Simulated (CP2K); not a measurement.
**GeF2 (SMILES [F][Ge][F]) at GFN2-xTB**

What is the vertical ionisation energy of GeF2 at GFN2-xTB? 

Program for the calculation: CP2K 2026.2.

## Step 1: The system as given

GeF2: 3 atoms, total charge 0, spin state singlet. SMILES: `[F][Ge][F]`. The shape is that of a PBE0-D4/def2-TZVP optimisation.

Bond lengths: F1–Ge2 1.745 Å, Ge2–F3 1.745 Å. Angles: F1–Ge2–F3 97.2°.

## Step 2: Energy and forces at GFN2-xTB

molecule.inp

```
&GLOBAL
  PROJECT molecule
  RUN_TYPE ENERGY_FORCE
  PRINT_LEVEL MEDIUM
&END GLOBAL

&FORCE_EVAL
  METHOD QS
  &DFT
    CHARGE 0
    MULTIPLICITY 1
    &QS
      METHOD XTB
      EPS_DEFAULT 1.0E-10
      &XTB
        GFN_TYPE TBLITE
        &TBLITE
          METHOD GFN2
        &END TBLITE
        CHECK_ATOMIC_CHARGES F
      &END XTB
    &END QS
    &POISSON
      PERIODIC NONE
      POISSON_SOLVER ANALYTIC
    &END POISSON
    &SCF
      SCF_GUESS ATOMIC
      EPS_SCF 1.0E-07
      MAX_SCF 150
      ADDED_MOS 8
      &DIAGONALIZATION
        ALGORITHM STANDARD
      &END DIAGONALIZATION
      &MIXING
        METHOD DIRECT_P_MIXING
        ALPHA 0.4
      &END MIXING
      &SMEAR ON
        METHOD FERMI_DIRAC
        ELECTRONIC_TEMPERATURE [K] 300
      &END SMEAR
    &END SCF
    &PRINT
      &MOMENTS
        PERIODIC F
        REFERENCE COM
        MAX_MOMENT 1
      &END MOMENTS
      &MO ON
        ENERGIES T
        OCCUPATION_NUMBERS T
        NDIGITS 6
        &EACH
          QS_SCF 0
        &END EACH
        ADD_LAST NUMERIC
      &END MO
      &HIRSHFELD OFF
      &END HIRSHFELD
    &END PRINT
  &END DFT
  &SUBSYS
    &CELL
      ABC [angstrom] 13.3 14.4 12.8
      PERIODIC NONE
    &END CELL
    &COORD
      F     -0.675900    -1.101800    -0.497500
      Ge     0.637500    -0.295200     0.320200
      F      0.027600     1.332100     0.164100
    &END COORD
    &TOPOLOGY
      &CENTER_COORDINATES
      &END CENTER_COORDINATES
    &END TOPOLOGY
  &END SUBSYS
  &PRINT
    &FORCES ON
    &END FORCES
  &END PRINT
&END FORCE_EVAL
```

The run is started by

```
OMP_NUM_THREADS=1 cp2k.psmp -i molecule.inp > molecule.out 2>&1
```

What it wrote:

```text
CP2K| version string:                                       CP2K version 2026.2
[...]
 GLOBAL| Method name                                                        CP2K
[...]
 GLOBAL| Run type                                                   ENERGY_FORCE
[...]
                             - Atoms:                                          3
[...]
                             - Spherical basis functions:                     17
[...]
 Number of electrons:                                                         18
[...]
  *** SCF run converged in    14 steps ***
[...]
  Fermi energy:                                                -0.31630981976422
[...]
 TB_DIPOLE| Moment [Debye]          2.44284007      -1.04252169       1.23683799
 TB_DIPOLE| Derivative [a.u.]       0.00000000       0.00000000       0.00000000
[...]
 ENERGY| Total FORCE_EVAL ( QS ) energy [hartree]            -11.538096184151703
 FORCES| Atomic forces [hartree/bohr]
 FORCES|   Atom     x               y               z               |f|
 FORCES|      1 -1.17995779E-02 -4.24061857E-03 -7.01044789E-03   1.43652102E-02
 FORCES|      2  1.88208787E-02 -8.02016480E-03  9.53056204E-03   2.25694513E-02
 FORCES|      3 -7.02130084E-03  1.22607834E-02 -2.52011414E-03   1.43518797E-02
 FORCES| Sum    -2.34187669E-17 -1.04083409E-17 -1.21430643E-17
 FORCES| Total atomic force                                       2.83588825E-17
[...]
```

Wall time 1.6 s (1 thread of Intel Xeon Platinum 8259CL at 2.50GHz (Skylake/Cascade Lake), shared host); peak memory 0.19 GiB.

## Step 3: The doublet cation, same level

molecule.inp

```
&FORCE_EVAL
   METHOD Quickstep
   &DFT
      CHARGE 1
      MULTIPLICITY 2
      UNRESTRICTED_KOHN_SHAM T
      &QS
         METHOD XTB
         EPS_DEFAULT 1.0E-10
         &XTB
            GFN_TYPE TBLITE
            &TBLITE
               METHOD GFN2
            &END
            CHECK_ATOMIC_CHARGES F
         &END
      &END
      &POISSON
         PERIODIC NONE
         POISSON_SOLVER ANALYTIC
      &END
      &SCF
         SCF_GUESS ATOMIC
         EPS_SCF 1.0E-07
         MAX_SCF 150
         ADDED_MOS 8
         &DIAGONALIZATION
            ALGORITHM STANDARD
         &END
         &MIXING
            METHOD DIRECT_P_MIXING
            ALPHA 0.4
         &END
         &SMEAR ON
            METHOD FERMI_DIRAC
            ELECTRONIC_TEMPERATURE [K] 300
         &END
      &END
      &PRINT
         &MOMENTS
            PERIODIC F
            REFERENCE COM
            MAX_MOMENT 1
         &END
         &MO ON
            ENERGIES T
            OCCUPATION_NUMBERS T
            NDIGITS 6
            &EACH
               QS_SCF 0
            &END
            ADD_LAST NUMERIC
         &END
         &HIRSHFELD OFF
         &END
      &END
   &END
   &SUBSYS
      &CELL
         ABC 13.3 14.4 12.8
         PERIODIC NONE
      &END
      &COORD
         F     -0.675900    -1.101800    -0.497500
         Ge     0.637500    -0.295200     0.320200
         F      0.027600     1.332100     0.164100
      &END
      &TOPOLOGY
         &CENTER_COORDINATES
         &END
      &END
   &END
   &PRINT
      &FORCES ON
      &END
   &END
&END

&GLOBAL
   PROJECT_NAME molecule
   RUN_TYPE ENERGY_FORCE
   PRINT_LEVEL MEDIUM
&END
```

The run is started by

```
OMP_NUM_THREADS=1 cp2k.psmp molecule.inp > molecule.out
```

What it wrote:

```text
CP2K| version string:                                       CP2K version 2026.2
[...]
 GLOBAL| Method name                                                        CP2K
[...]
 GLOBAL| Run type                                                   ENERGY_FORCE
[...]
                             - Atoms:                                          3
[...]
                             - Spherical basis functions:                     17
[...]
 Number of electrons:                                                          9
[...]
  *** SCF run converged in    31 steps ***
[...]
  Fermi energy:                                                -0.81897714116966
[...]
 TB_DIPOLE| Moment [Debye]          0.62061810      -0.26479293       0.31423344
 TB_DIPOLE| Derivative [a.u.]       0.00000000       0.00000000       0.00000000
[...]
 ENERGY| Total FORCE_EVAL ( QS ) energy [hartree]            -10.898721561079102
 FORCES| Atomic forces [hartree/bohr]
 FORCES|   Atom     x               y               z               |f|
 FORCES|      1 -1.09639504E-02 -1.19916081E-02 -7.41333185E-03   1.78595734E-02
 FORCES|      2  1.33456988E-02 -5.68682237E-03  6.75804921E-03   1.60037137E-02
 FORCES|      3 -2.38174836E-03  1.76784304E-02  6.55282642E-04   1.78501827E-02
 FORCES| Sum     3.20923843E-17  1.73472348E-17 -1.74556550E-17
 FORCES| Total atomic force                                       4.04419037E-17
[...]
```

Run time: 1.7 s. Hardware: 1 thread of Intel Xeon Platinum 8259CL at 2.50GHz (Skylake/Cascade Lake), shared host; peak memory 0.19 GiB.

## Step 4: Results

At GFN2-xTB:

| quantity | value |
| --- | --- |
| singlet GeF2: total energy | -11.53810 Eh |
| singlet GeF2: dipole moment (from atomic charges alone) | 2.93 D |
| singlet GeF2: HOMO energy | -12.85 eV |
| singlet GeF2: LUMO energy | -7.71 eV |
| singlet GeF2: HOMO–LUMO gap | 5.13 eV |
| singlet GeF2: largest force on an atom | 1.161 eV/Å |
| doublet cation: total energy | -10.89872 Eh |
| doublet cation: HOMO energy (highest over α and β) | -22.56 eV |
| doublet cation: LUMO energy (lowest over α and β) | -22.01 eV |
| doublet cation: largest force on an atom | 0.918 eV/Å |
| vertical ionisation energy (to the doublet cation) | 17.398 eV |

The vertical ionisation energy comes to 17.40 eV (1679 kJ/mol). The largest force (singlet GeF2) is 1.16 eV/Å: the shape isn't a stationary point for this species at this level. xTB total energies overstate such differences by several eV unless an empirical shift is taken off; none is applied here. The dipole (singlet GeF2) comes from point charges on the atoms alone, without atomic dipoles, so it is partial.
